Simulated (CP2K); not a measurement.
# CH6O3Si2 (SMILES O=C(O)O[SiH2][SiH3]) at AM1

What is the energy change on altering one bond length of CH6O3Si2 at AM1? 

The results are computed with CP2K 2026.2.

1 further run of the same task is left out (set aside as unsound or not needed).

## 1. The structure to begin with

CH6O3Si2: 12 atoms, total charge 0, spin state singlet. As SMILES, `O=C(O)O[SiH2][SiH3]`. The shape comes from a force field and isn't a relaxed structure. This is one conformer, not always the lowest.

Bond lengths: O1–C2 1.206 Å, C2–O3 1.342 Å, C2–O4 1.419 Å, O4–Si5 1.648 Å, Si5–Si6 2.293 Å, O3–H7 0.925 Å, Si5–H8 1.465 Å, Si5–H9 1.492 Å, Si6–H10 1.514 Å, Si6–H11 1.505 Å, Si6–H12 1.489 Å. Some angles: O1–C2–O3 122.6°, O1–C2–O4 127.5°, O3–C2–O4 109.8°, C2–O4–Si5 119.7°, O4–Si5–Si6 111.9°, C2–O3–H7 105.6°, O4–Si5–H8 111.3°, O4–Si5–H9 103.4°, Si6–Si5–H8 112.9°, Si6–Si5–H9 109.6°.

## 2. A single-point energy at AM1

Input file molecule.xyz:

```xyz
12

O     -1.941100     0.300300     0.343700
C     -1.168000     1.118900     0.776000
O     -1.479600     1.944600     1.786900
O      0.181200     1.323500     0.387900
Si     0.806500     0.464400    -0.871700
Si     0.906900    -1.779900    -0.412400
H     -2.353200     1.742300     2.013700
H      0.100700     0.759900    -2.120900
H      2.188100     1.009500    -1.010000
H      1.653300    -2.039200     0.878900
H     -0.456000    -2.396700    -0.248600
H      1.638100    -2.502900    -1.489300
```

Input file calc.inp:

```
&GLOBAL
  PROJECT_NAME calc
  RUN_TYPE ENERGY
  PRINT_LEVEL MEDIUM
&END GLOBAL

&FORCE_EVAL
  METHOD QS
  &DFT
    &QS
      METHOD AM1
      EPS_DEFAULT 1.0E-10
      &SE
        &COULOMB
          CUTOFF [angstrom] 50
          RC_RANGE [angstrom] 0
        &END COULOMB
        &EXCHANGE
          CUTOFF [angstrom] 50
          RC_RANGE [angstrom] 0
        &END EXCHANGE
      &END SE
    &END QS
    &POISSON
      PERIODIC NONE
      POISSON_SOLVER ANALYTIC
    &END POISSON
    &SCF
      SCF_GUESS ATOMIC
      EPS_SCF 1.0E-07
      MAX_SCF 40
      &OT
        MINIMIZER DIIS
        PRECONDITIONER FULL_ALL
      &END OT
      &OUTER_SCF
        EPS_SCF 1.0E-07
        MAX_SCF 8
      &END OUTER_SCF
    &END SCF
    &PRINT
      &MOMENTS
        PERIODIC F
        REFERENCE COM
        MAX_MOMENT 1
      &END MOMENTS
      &MO_CUBES
        NLUMO 5
        NHOMO -1
        WRITE_CUBE F
      &END MO_CUBES
      &HIRSHFELD OFF
      &END HIRSHFELD
    &END PRINT
  &END DFT
  &SUBSYS
    &CELL
      ABC 20.5 20.4 20.1
      PERIODIC NONE
    &END CELL
    &TOPOLOGY
      COORD_FILE_NAME molecule.xyz
      COORD_FILE_FORMAT XYZ
      &CENTER_COORDINATES
      &END CENTER_COORDINATES
    &END TOPOLOGY
  &END SUBSYS
&END FORCE_EVAL
```

The run is started by

```
$ OMP_NUM_THREADS=1 cp2k.psmp -i calc.inp > calc.out 2>&1
```

What it wrote (excerpt; [...] marks lines left out):

```text
CP2K| version string:                                       CP2K version 2026.2
[...]
 GLOBAL| Method name                                                        CP2K
[...]
 GLOBAL| Run type                                                         ENERGY
[...]
                             - Atoms:                                         12
[...]
                             - Spherical basis functions:                     30
[...]
 Number of electrons:                                                         36
[...]
     1 OT DIIS     0.15E+00    0.0     0.29916016       -42.0904724102 -4.21E+01
[...]
    11 OT DIIS     0.15E+00    0.0     0.00000004       -49.2125504854 -4.33E-12
  *** SCF run converged in    11 steps ***
  Core-core repulsion energy [eV]:                           2989.16379440682431
  Core Hamiltonian energy [eV]:                             -2166.49539197599552
  Two-electron integral energy [eV]:                        -4323.62000849683318
  Electronic energy [eV]:                                   -4328.30539622441302
  Total energy [eV]:                                        -1339.14160181758803
  Atomic reference energy [eV]:                              1333.61166667828775
  Heat of formation [kcal/mol]:                              -127.52334389078041
[...]
 SE_DIPOLE| Moment [Debye]          0.11295060      -0.39626305       0.06208950
 SE_DIPOLE| Derivative [a.u.]       0.00000000       0.00000000       0.00000000
 *** WARNING in qs_scf_post_se.F:140 :: Printing of MO cube files not ***
 *** implemented for Semi-Empirical method.                           ***
 ENERGY| Total FORCE_EVAL ( QS ) energy [hartree]            -49.212550485371068
[...]
```

It took 1.2 s on 1 thread of Intel Xeon 6975P-C (Granite Rapids), shared host; peak memory 0.18 GiB.

## 3. The distorted shape

Input file molecule.xyz:

```xyz
12

O     -2.015761     0.326237     0.214534
C     -1.242661     1.144837     0.646834
O     -1.554261     1.970537     1.657734
O      0.106539     1.349437     0.258734
Si     0.731839     0.490337    -1.000866
Si     0.832239    -1.753963    -0.541566
H     -2.427861     1.768237     1.884534
H      0.026039     0.785837    -2.250066
H      2.113439     1.035437    -1.139166
H      1.653300    -2.039200     0.878900
H     -0.530661    -2.370763    -0.377766
H      1.563439    -2.476963    -1.618466
```

Input file gas.inp:

```
&GLOBAL
  PROJECT_NAME gas
  RUN_TYPE ENERGY
  PRINT_LEVEL MEDIUM
&END GLOBAL

&FORCE_EVAL
  METHOD Quickstep
  &DFT
    ! Quickstep
    &QS
      METHOD AM1
      EPS_DEFAULT 1.0E-10
      &SE
        &COULOMB
          CUTOFF [angstrom] 50
          RC_RANGE [angstrom] 0
        &END COULOMB
        &EXCHANGE
          CUTOFF [angstrom] 50
          RC_RANGE [angstrom] 0
        &END EXCHANGE
      &END SE
    &END QS
    ! isolated system
    &POISSON
      PERIODIC NONE
      POISSON_SOLVER ANALYTIC
    &END POISSON
    ! self-consistent field
    &SCF
      SCF_GUESS ATOMIC
      EPS_SCF 1.0E-07
      MAX_SCF 40
      &OT
        MINIMIZER DIIS
        PRECONDITIONER FULL_ALL
      &END OT
      &OUTER_SCF
        EPS_SCF 1.0E-07
        MAX_SCF 8
      &END OUTER_SCF
    &END SCF
    &PRINT
      &MOMENTS
        PERIODIC F
        REFERENCE COM
        MAX_MOMENT 1
      &END MOMENTS
      &MO_CUBES
        NLUMO 5
        NHOMO -1
        WRITE_CUBE F
      &END MO_CUBES
      &HIRSHFELD OFF
      &END HIRSHFELD
    &END PRINT
  &END DFT
  ! atoms, cell and kinds
  &SUBSYS
    ! box in angstrom
    &CELL
      ABC 20.5 20.4 20.1
      PERIODIC NONE
    &END CELL
    &TOPOLOGY
      COORD_FILE_NAME molecule.xyz
      COORD_FILE_FORMAT XYZ
      &CENTER_COORDINATES
      &END CENTER_COORDINATES
    &END TOPOLOGY
  &END SUBSYS
&END FORCE_EVAL
```

The run is started by

```
$ OMP_NUM_THREADS=1 cp2k.psmp gas.inp > gas.out
```

What it wrote (excerpt; [...] marks lines left out):

```text
CP2K| version string:                                       CP2K version 2026.2
[...]
 GLOBAL| Method name                                                        CP2K
[...]
 GLOBAL| Run type                                                         ENERGY
[...]
                             - Atoms:                                         12
[...]
                             - Spherical basis functions:                     30
[...]
 Number of electrons:                                                         36
[...]
     1 OT DIIS     0.15E+00    0.0     0.29808218       -42.1148219424 -4.21E+01
[...]
    11 OT DIIS     0.15E+00    0.0     0.00000005       -49.2029723529 -3.60E-12
  *** SCF run converged in    11 steps ***
  Core-core repulsion energy [eV]:                           2984.73873652589373
  Core Hamiltonian energy [eV]:                             -2166.71329487706998
  Two-electron integral energy [eV]:                        -4313.81281845565809
  Electronic energy [eV]:                                   -4323.61970410489903
  Total energy [eV]:                                        -1338.88096757900507
  Atomic reference energy [eV]:                              1333.61166667828775
  Heat of formation [kcal/mol]:                              -121.51297508910905
[...]
 SE_DIPOLE| Moment [Debye]          0.06831842      -0.38047439      -0.01220334
 SE_DIPOLE| Derivative [a.u.]       0.00000000       0.00000000       0.00000000
 *** WARNING in qs_scf_post_se.F:140 :: Printing of MO cube files not ***
 *** implemented for Semi-Empirical method.                           ***
 ENERGY| Total FORCE_EVAL ( QS ) energy [hartree]            -49.202972352926324
[...]
```

Wall time 1.2 s (1 thread of Intel Xeon 6975P-C (Granite Rapids), shared host); peak memory 0.18 GiB.

## 4. Results

At AM1:

| quantity | value |
| --- | --- |
| first shape: total energy | -49.21255 Eh |
| first shape: dipole moment | 0.42 D |
| first shape: heat of formation | -127.5 kcal/mol |
| distorted shape: total energy | -49.20297 Eh |
| distorted shape: dipole moment | 0.39 D |
| distorted shape: heat of formation | -121.5 kcal/mol |
| energy change with the Si6–H10 bond stretched from 1.514 to 1.665 Å | 0.261 eV |

In words: With the Si6–H10 bond stretched from 1.514 to 1.665 Å the energy rises by 0.26 eV (6.0 kcal/mol). The first shape isn't relaxed at this level, so the change isn't measured from a minimum.
